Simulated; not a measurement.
Write a Python script for the program through its Python package that makes energies of removing a hydrogen of C₂H₈GeSi, SMILES [GeH3][CH]1C[SiH2]1. Level of theory (for the species named): CAM-B3LYP, def2-SVP basis, multiplicity 1.

Input file `c2h8gesi.xyz`:
```text
12

Ge   -0.77100    1.17760   -0.92430
C    -0.55960   -0.09810    0.47620
C     0.77190   -0.10240    1.04900
Si    0.55470   -1.55570   -0.09900
H    -1.98390    0.75920   -1.86650
H    -1.16320    2.60900   -0.30110
H     0.50010    1.35820   -1.77750
H    -1.34430   -0.31590    1.17160
H     1.51450    0.66880    0.70060
H     0.83380   -0.37340    2.16250
H     1.28970   -1.39530   -1.28360
H     0.43450   -2.78720    0.72600
```

Script `c2h8gesi.py`:
```python
import dft as az


def energy_of(molecule, charge=0, unpaired=0):
    calc = (
        molecule.calculation()
        .basis(gaussian="def2-SVP")
        .functional("CAM-B3LYP")
    )
    if charge:
        calc = calc.charge(charge)
    if unpaired:
        calc = calc.spin("collinear", total=unpaired)
    return calc.run(threads=1).report["free_energy_ev"]

def without(molecule, index):
    rest = az.Crystal.molecule()
    for i, site in enumerate(molecule.cartesian_sites):
        if i != index:
            rest = rest.atom(site.symbol, site.position_ang)
    return rest


def main() -> None:
    system = az.Crystal.molecule_from_extxyz("c2h8gesi.xyz")

    whole = energy_of(system, 0)
    hydrogen = energy_of(az.Crystal.molecule().atom("H", (0, 0, 0)), 0, 1)
    print(f"E(molecule) = {whole:.5f} eV, E(H) = {hydrogen:.5f} eV")
    for index in [6, 7, 9]:
        radical = energy_of(without(system, index), 0, 1)
        print(f"H{index}: homolysis {96.485332 * (radical + hydrogen - whole):.1f} kJ/mol")
        anion = energy_of(without(system, index), -1)
        print(f"H{index}: loss of a proton {96.485332 * (anion - whole):.1f} kJ/mol")


if __name__ == "__main__":
    main()
```

```console
$ python c2h8gesi.py
E(molecule) = -66589.01909 eV, E(H) = -13.54842 eV
H6: homolysis 373.9 kJ/mol
H6: loss of a proton 1588.2 kJ/mol
H7: homolysis 462.8 kJ/mol
H7: loss of a proton 1655.1 kJ/mol
H9: homolysis 466.5 kJ/mol
H9: loss of a proton 1725.1 kJ/mol
```

Caveats:
- Total energies depend on the basis set; only differences at equal settings carry meaning.
- The geometry is a force-field or estimated start, not a minimum of this method, and the basis set is short of its limit. All parts are taken at fixed geometry, without zero-point energy.
- Anions want diffuse functions, which this basis lacks.
- Timing: 25 s on 1 thread of AMD EPYC 9R45 96-Core Processor (Zen 5), on a shared host, peak memory 0.5 GiB.
